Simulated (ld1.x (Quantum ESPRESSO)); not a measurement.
# Probing ld1.x with odd inputs (Pa, TM semilocal)

Aim: generate and test a potential, then make single odd or senseless changes to its input and see how the program answers each.

The numbers are computed with ld1.x (Quantum ESPRESSO) 7.5 (LDA (PZ), scalar-relativistic, spin-unpolarised reference atom).

13 further runs of the same task are left out: 12 that didn't finish, 1 set aside as unsound or not needed.

### Step 1. The atom and the settings

The settings as typed:

| Property | Result |
| --- | --- |
| element | protactinium (Pa, Z = 91) |
| type | norm-conserving Troullier–Martins (semilocal form) |
| frozen core | [Xe] 4f14 5d10 6s2 |
| valence charge | 11 |
| reference configuration | 5f2 6p6 6d1 7s2 7p0 |
| partial waves | 7s (bound): rc 3.70 bohr; 6p (bound): rc 2.85 bohr; 5f (bound): rc 1.15 bohr; 6d (bound): rc 4.20 bohr |
| local potential | the d channel |
| core correction | a·sin(br)/r model core inside 1.05 bohr |

The nodes and maxima of the atom's own shells, from an earlier all-electron run, set the scale for the radii.

All-electron outer shells of the reference configuration (LDA (PZ), scalar-relativistic, ld1.x):

```tsv
shell	level (eV)	outermost node (bohr)	outermost maximum (bohr)
5d	-93.14	0.43	0.82
6s	-45.90	0.80	1.39
6p	-22.53	0.91	1.65
7s	-4.33	1.79	3.54
6d	-2.51	1.10	2.49
5f	-2.50	0.45	1.11
7p	-1.24	2.27	5.02
```

### Step 2. The unchanged input

Pa.in reads:

```
 &input
   title='Pa', zed=91., rel=1, dft='PZ', iswitch=3,
   config='[Rn] 5f2 6d1 7s2 7p0',
   nld=4, rlderiv=4.55, eminld=-4.0, emaxld=5.0, deld=0.02
 /
 &inputp
   pseudotype=1, tm=.true., lloc=2,
   nlcc=.true., rcore=1.05,
   file_pseudopw='Pa.pp', file_wfcaegen='ae.wfc', file_wfcncgen='nc.wfc'
 /
4
7S  1  0   2.00   0.00  3.70  3.70  0.0
6P  2  1   6.00   0.00  2.85  2.85  0.0
5F  4  3   2.00   0.00  1.15  1.15  0.0
6D  3  2   1.00   0.00  4.20  4.20  0.0
 &test
   configts(1)='5f2 6p6 6d1 7s2 7p0'
 /
```

On the command line:

```bash
$ ld1.x < Pa.in > Pa.out
```

What the program wrote to Pa.out (without the banner and most projector matrices):

```text
     Program LD1 v.7.5
     --------------------------- All-electron run ----------------------------

     Pa
     scalar relativistic calculation

     atomic number is 91.00
     dft =PZ   lsd =0 sic =0 latt =0  beta=0.20 tr2=1.0E-14
     Exchange-correlation= PZ
                           (   1   1   0   0   0   0   0)
     mesh =1291 r(mesh) = 100.90107 a.u. xmin = -7.00 dx = 0.01250
     1 Ry =  13.60569312 eV, c = 137.03599908

     n l     nl                  e(Ry)          e(Ha)          e(eV)
     1 0     1S 1( 2.00)     -8303.1703     -4151.5852   -112970.3875
     2 0     2S 1( 2.00)     -1546.0611      -773.0306    -21035.2330
     2 1     2P 1( 6.00)     -1288.9226      -644.4613    -17536.6856
     3 0     3S 1( 2.00)      -388.8049      -194.4025     -5289.9607
     3 1     3P 1( 6.00)      -317.2687      -158.6343     -4316.6606
     4 0     4S 1( 2.00)       -98.2579       -49.1290     -1336.8674
     4 1     4P 1( 6.00)       -74.8880       -37.4440     -1018.9026
     3 2     3D 1(10.00)      -254.2649      -127.1324     -3459.4497
     5 0     5S 1( 2.00)       -21.6631       -10.8315      -294.7412
     5 1     5P 1( 6.00)       -14.4701        -7.2350      -196.8752
     4 2     4D 1(10.00)       -51.0651       -25.5325      -694.7757
     6 0     6S 1( 2.00)        -3.3738        -1.6869       -45.9024
     5 2     5D 1(10.00)        -6.8456        -3.4228       -93.1393
     4 3     4F 1(14.00)       -25.6644       -12.8322      -349.1822
     6 1     6P 1( 6.00)        -1.6556        -0.8278       -22.5251
     5 3     5F 1( 2.00)        -0.1834        -0.0917        -2.4953
     6 2     6D 1( 1.00)        -0.1842        -0.0921        -2.5065
     7 0     7S 1( 2.00)        -0.3179        -0.1589        -4.3248
     7 1     7P 1( 0.00)        -0.0911        -0.0455        -1.2391

     final scf error:  8.2E-15 reached in  34 iterations

     Etot =  -54384.536452 Ry,  -27192.268226 Ha, -739939.313607 eV

     Ekin =   63734.473510 Ry,   31867.236755 Ha,  867151.687931 eV
     Encl = -137511.798156 Ry,  -68755.899078 Ha,-1870943.326505 eV
     Eh   =   20291.090443 Ry,   10145.545221 Ha,  276074.349694 eV
     Exc  =    -898.302249 Ry,    -449.151124 Ha,  -12222.024728 eV

     normalization and overlap integrals

     s(1S/1S) =  1.000000  <r> =   0.0139  <r2> =    0.0003  r(max) =   0.0082
     s(2S/2S) =  1.000000  <r> =   0.0582  <r2> =    0.0040  r(max) =   0.0492
     s(2P/2P) =  1.000000  <r> =   0.0541  <r2> =    0.0036  r(max) =   0.0419
     s(3S/3S) =  1.000000  <r> =   0.1503  <r2> =    0.0259  r(max) =   0.1390
     s(3P/3P) =  1.000000  <r> =   0.1543  <r2> =    0.0276  r(max) =   0.1407
     s(4S/4S) =  1.000000  <r> =   0.3260  <r2> =    0.1199  r(max) =   0.3093
     s(4P/4P) =  1.000000  <r> =   0.3509  <r2> =    0.1398  r(max) =   0.3293
     s(3D/3D) =  1.000000  <r> =   0.1403  <r2> =    0.0230  r(max) =   0.1152
     s(5S/5S) =  1.000000  <r> =   0.6814  <r2> =    0.5189  r(max) =   0.6467
     s(5P/5P) =  1.000000  <r> =   0.7679  <r2> =    0.6618  r(max) =   0.7147
     s(4D/4D) =  1.000000  <r> =   0.3644  <r2> =    0.1528  r(max) =   0.3334
     s(6S/6S) =  1.000000  <r> =   1.5067  <r2> =    2.5361  r(max) =   1.3863
     s(5D/5D) =  1.000000  <r> =   0.9069  <r2> =    0.9345  r(max) =   0.8201
     s(4F/4F) =  1.000000  <r> =   0.3623  <r2> =    0.1539  r(max) =   0.2906
     s(6P/6P) =  1.000000  <r> =   1.8641  <r2> =    3.9151  r(max) =   1.6514
     s(5F/5F) =  1.000000  <r> =   1.6142  <r2> =    3.3695  r(max) =   1.1070
     s(6D/6D) =  1.000000  <r> =   3.3218  <r2> =   13.1983  r(max) =   2.4946
     s(7S/7S) =  1.000000  <r> =   4.1015  <r2> =   19.0008  r(max) =   3.5400
     s(7P/7P) =  1.000000  <r> =   6.0202  <r2> =   41.4456  r(max) =   5.0236

     ------------------------ End of All-electron run ------------------------

     --------------------- Generating NC pseudopotential ---------------------

      Generating local pot.: lloc=2, matching radius rcloc =   4.2000

      Computing core charge for nlcc:

       r > 1.05 : true rho core
       r < 1.05 : rho core = a sin(br)/r    a=  28.99  b=   2.44

      Integrated core pseudo-charge :  18.66

      Wfc   7S  rcut= 3.722  Using Troullier-Martins method

      Wfc   6P  rcut= 2.827  Using Troullier-Martins method

      Wfc   5F  rcut= 1.149  Using Troullier-Martins method

     ------------------- End of pseudopotential generation -------------------

     [... the all-electron block is printed once more ...]


     Computing logarithmic derivative in   4.57410

       Warning: n=3, l=1 expected 1 nodes, found 0
       Setting wfc to zero for this iteration
       (This warning will only be printed once per wavefunction)

     Computing logarithmic derivative in   4.57410
     Computing the partial wave expansion
     R is outside the sphere for l=    0 j= 0.00
     R is outside the sphere for l=    1 j= 0.00
       no projector for channel:   2
     R is outside the sphere for l=    3 j= 0.00

     ---------------------- Testing the pseudopotential ----------------------

     Pa
     scalar relativistic calculation

     atomic number is 91.00   valence charge is 11.00
     dft =PZ   lsd =0 sic =0 latt =0  beta=0.20 tr2=1.0E-14
     mesh =1291 r(mesh) = 100.90107 xmin = -7.00 dx = 0.01250

     n l     nl             e AE (Ry)        e PS (Ry)    De AE-PS (Ry)
     4 3     5F   1( 2.00)       -0.18340       -0.18321       -0.00019
     2 1     6P   1( 6.00)       -1.65556       -1.65556        0.00000
     3 2     6D   1( 1.00)       -0.18422       -0.18422        0.00000
     1 0     7S   1( 2.00)       -0.31787       -0.31787        0.00000
     3 1     7P   1( 0.00)       -0.09107       -0.09107        0.00000

     eps = 5.2E-15  iter = 12

     Etot =  -54384.536452 Ry,  -27192.268226 Ha, -739939.313607 eV
     Etotps =   -94.411658 Ry,     -47.205829 Ha,   -1284.536044 eV

     Ekin =      31.699857 Ry,      15.849928 Ha,     431.298522 eV
     Encl =    -108.762472 Ry,     -54.381236 Ha,   -1479.788815 eV
     Ehrt =      48.207966 Ry,      24.103983 Ha,     655.902789 eV
     Ecxc =     -48.281121 Ry,     -24.140561 Ha,    -656.898122 eV
     (Ecc =     -36.465770 Ry,     -18.232885 Ha,    -496.142078 eV)
     Epseu=     -17.275887 Ry,      -8.637944 Ha,    -235.050418 eV

     ---------------------- End of pseudopotential test ----------------------
```

Wall time 3.3 s (1 thread, shared host). This counts the later configuration tests of the new file too.

Partial waves on a coarse radial grid (AE all-electron, PS pseudo):

| r (bohr) | 6d AE | 6d PS |
| --- | --- | --- |
| 0.210 | 0.1141 | 0.0019 |
| 0.420 | 0.0040 | 0.0143 |
| 0.630 | -0.2442 | 0.0455 |
| 0.840 | -0.2208 | 0.0991 |
| 1.050 | -0.0498 | 0.1734 |
| 1.260 | 0.1457 | 0.2617 |
| 1.470 | 0.3117 | 0.3540 |
| 1.680 | 0.4343 | 0.4397 |
| 1.890 | 0.5159 | 0.5099 |
| 2.100 | 0.5641 | 0.5595 |
| 2.310 | 0.5870 | 0.5874 |
| 2.520 | 0.5917 | 0.5959 |
| 2.730 | 0.5838 | 0.5892 |
| 2.940 | 0.5675 | 0.5720 |
| 3.150 | 0.5455 | 0.5484 |
| 3.360 | 0.5202 | 0.5216 |
| 3.570 | 0.4930 | 0.4935 |
| 3.780 | 0.4649 | 0.4650 |
| 3.990 | 0.4367 | 0.4367 |
| 4.200 | 0.4088 | 0.4088 |
| 4.410 | 0.3816 | 0.3816 |
| 4.620 | 0.3554 | 0.3554 |
| 4.830 | 0.3302 | 0.3302 |
| 5.040 | 0.3062 | 0.3062 |
| 5.250 | 0.2835 | 0.2835 |
| 5.460 | 0.2621 | 0.2621 |

(Part 1 of 3 ends here.)
